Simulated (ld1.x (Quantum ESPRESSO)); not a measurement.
# Pseudopotential generation for molybdenum: RRKJ, LDA (PW92)

Task: generate the file, and judge it by its errors in other configurations, its logarithmic derivatives, its ghosts and its cutoff.

The numbers are computed with ld1.x (Quantum ESPRESSO) 7.5 (LDA (PW92), scalar-relativistic, spin-unpolarised reference atom).

## 1. The design

Typed settings, in words:

* element: molybdenum (Mo, Z = 42)
* type: norm-conserving RRKJ (Kleinman–Bylander form)
* frozen core: [Kr]
* valence charge: 6
* reference configuration: 4d4.5 5s0 5p0 (charge +1.5)
* partial waves: 5p (bound, empty): rc 2.50 bohr; 4d (bound): rc 2.15 bohr; 5s (bound, empty): rc 2.75 bohr
* local potential: the s channel
* core correction: Bessel-smoothed model core inside 1.45 bohr

## 2. The generation run

Mo.in reads:

```
 &input
   title='Mo', zed=42., rel=1, dft='PW', iswitch=3,
   config='[Kr] 4d4.5 5s0 5p0',
   nld=3, rlderiv=3.00, eminld=-3.0, emaxld=5.0, deld=0.02
 /
 &inputp
   pseudotype=2, tm=.false., lloc=0,
   nlcc=.true., new_core_ps=.true., rcore=1.45,
   file_pseudopw='Mo.UPF', file_wfcaegen='ae.wfc', file_wfcncgen='nc.wfc', file_beta='beta', file_chi='chi'
 /
3
5P  2  1   0.00   0.00  2.50  2.50  0.0
4D  3  2   4.50   0.00  2.15  2.15  0.0
5S  1  0   0.00   0.00  2.75  2.75  0.0
 &test
   configts(1)='4d4.5 5s0 5p0'
 /
```

Command:

```bash
$ ld1.x < Mo.in > Mo.out
```

What the program wrote to Mo.out (without the banner and most projector matrices):

```text
     Program LD1 v.7.5
     --------------------------- All-electron run ----------------------------

     Mo
     scalar relativistic calculation

     atomic number is 42.00
     dft =PW   lsd =0 sic =0 latt =0  beta=0.20 tr2=1.0E-14
     Exchange-correlation= PW
                           (   1   4   0   0   0   0   0)
     mesh =1229 r(mesh) = 100.71859 a.u. xmin = -7.00 dx = 0.01250
     1 Ry =  13.60569312 eV, c = 137.03599908

     n l     nl                  e(Ry)          e(Ha)          e(eV)
     1 0     1S 1( 2.00)     -1455.8343      -727.9172    -19807.6347
     2 0     2S 1( 2.00)      -206.4472      -103.2236     -2808.8568
     2 1     2P 1( 6.00)      -184.7959       -92.3979     -2514.2756
     3 0     3S 1( 2.00)       -35.8549       -17.9275      -487.8311
     3 1     3P 1( 6.00)       -28.7602       -14.3801      -391.3021
     4 0     4S 1( 2.00)        -5.6444        -2.8222       -76.7962
     4 1     4P 1( 6.00)        -3.7424        -1.8712       -50.9185
     3 2     3D 1(10.00)       -17.1776        -8.5888      -233.7129
     4 2     4D 1( 4.50)        -1.1483        -0.5741       -15.6229
     5 0     5S 1( 0.00)        -1.0231        -0.5116       -13.9201
     5 1     5P 1( 0.00)        -0.6821        -0.3411        -9.2809

     final scf error:  5.7E-15 reached in  30 iterations

     Etot =   -8087.829194 Ry,   -4043.914597 Ha, -110040.522041 eV

     Ekin =    8336.859053 Ry,    4168.429527 Ha,  113428.745889 eV
     Encl =  -19463.870602 Ry,   -9731.935301 Ha, -264819.450391 eV
     Eh   =    3276.962030 Ry,    1638.481015 Ha,   44585.339759 eV
     Exc  =    -237.779676 Ry,    -118.889838 Ha,   -3235.157299 eV

     normalization and overlap integrals

     s(1S/1S) =  1.000000  <r> =   0.0352  <r2> =    0.0017  r(max) =   0.0229
     s(2S/2S) =  1.000000  <r> =   0.1539  <r2> =    0.0279  r(max) =   0.1303
     s(2P/2P) =  1.000000  <r> =   0.1340  <r2> =    0.0219  r(max) =   0.1041
     s(3S/3S) =  1.000000  <r> =   0.4297  <r2> =    0.2116  r(max) =   0.3819
     s(3P/3P) =  1.000000  <r> =   0.4312  <r2> =    0.2165  r(max) =   0.3771
     s(4S/4S) =  1.000000  <r> =   1.1050  <r2> =    1.3856  r(max) =   0.9874
     s(4P/4P) =  1.000000  <r> =   1.2327  <r2> =    1.7445  r(max) =   1.0643
     s(3D/3D) =  1.000000  <r> =   0.4156  <r2> =    0.2078  r(max) =   0.3206
     s(4D/4D) =  1.000000  <r> =   1.8036  <r2> =    3.9241  r(max) =   1.3666
     s(5S/5S) =  1.000000  <r> =   3.0429  <r2> =   10.4247  r(max) =   2.6841
     s(5P/5P) =  1.000000  <r> =   3.7212  <r2> =   15.6465  r(max) =   3.2376

     ------------------------ End of All-electron run ------------------------

     --------------------- Generating NC pseudopotential ---------------------

      Generating local pot.: lloc=0, matching radius rcloc =   2.7500

      Computing core charge for nlcc:

       r > 1.45 : true rho core
      Core charge pseudized with two Bessel functions
      Integrated core pseudo-charge :  11.93

      Wfc   5P  rcut= 2.490  Estimated cut-off energy=       27.08 Ry
      This function has    0 nodes for 0 < r <    2.490

      Wfc   4D  rcut= 2.143  Estimated cut-off energy=       51.00 Ry
      This function has    0 nodes for 0 < r <    2.143

     ------------------- End of pseudopotential generation -------------------

     [... the all-electron block is printed once more ...]


     Computing logarithmic derivative in   2.98500
     Computing logarithmic derivative in   2.98500
     Computing the partial wave expansion
       no projector for channel:   0
     R is outside the sphere for l=    1 j= 0.00
     R is outside the sphere for l=    2 j= 0.00

     ---------------------- Testing the pseudopotential ----------------------

     Mo
     scalar relativistic calculation

     atomic number is 42.00   valence charge is  6.00
     dft =PW   lsd =0 sic =0 latt =0  beta=0.20 tr2=1.0E-14
     mesh =1229 r(mesh) = 100.71859 xmin = -7.00 dx = 0.01250

     n l     nl             e AE (Ry)        e PS (Ry)    De AE-PS (Ry)
     3 2     4D   1( 4.50)       -1.14826       -1.14826        0.00000
     1 0     5S   1( 0.00)       -1.02311       -1.02311        0.00000
     2 1     5P   1( 0.00)       -0.68213       -0.68213       -0.00000

     eps = 2.2E-16  iter =  3

     Etot =   -8087.829194 Ry,   -4043.914597 Ha, -110040.522041 eV
     Etotps =   -32.923700 Ry,     -16.461850 Ha,    -447.949757 eV

     Ekin =      17.251309 Ry,       8.625655 Ha,     234.716020 eV
     Encl =     -16.935396 Ry,      -8.467698 Ha,    -230.417806 eV
     Ehrt =      10.104560 Ry,       5.052280 Ha,     137.479536 eV
     Ecxc =     -23.279879 Ry,     -11.639939 Ha,    -316.738884 eV
     (Ecc =     -18.019467 Ry,      -9.009733 Ha,    -245.167337 eV)
     Epseu=     -20.064294 Ry,     -10.032147 Ha,    -272.988623 eV

     ---------------------- End of pseudopotential test ----------------------
```

Run time: 1.7 s. Hardware: 1 thread of Neoverse-V1, shared host. (Generation and the later configuration tests together.)

All-electron and pseudo partial waves u(r) = r·R(r), from the program's wave files:

```csv
r (bohr),5p AE,5p PS
0.138,-0.0406,0.0068
0.275,0.1583,0.0257
0.413,0.1107,0.0537
0.550,-0.0470,0.0853
0.688,-0.1873,0.1162
0.825,-0.2637,0.1419
0.963,-0.2770,0.1609
1.100,-0.2417,0.1733
1.238,-0.1744,0.1819
1.375,-0.0901,0.1906
1.513,0.0019,0.2042
1.650,0.0934,0.2259
1.788,0.1812,0.2580
1.925,0.2611,0.2995
2.062,0.3325,0.3478
2.200,0.3951,0.3992
2.338,0.4480,0.4485
2.475,0.4913,0.4913
2.613,0.5262,0.5262
2.750,0.5526,0.5526
2.888,0.5716,0.5716
3.025,0.5837,0.5837
3.162,0.5899,0.5899
3.300,0.5907,0.5907
3.438,0.5868,0.5868
3.575,0.5790,0.5790
```

(Continued in part 2 of 2.)
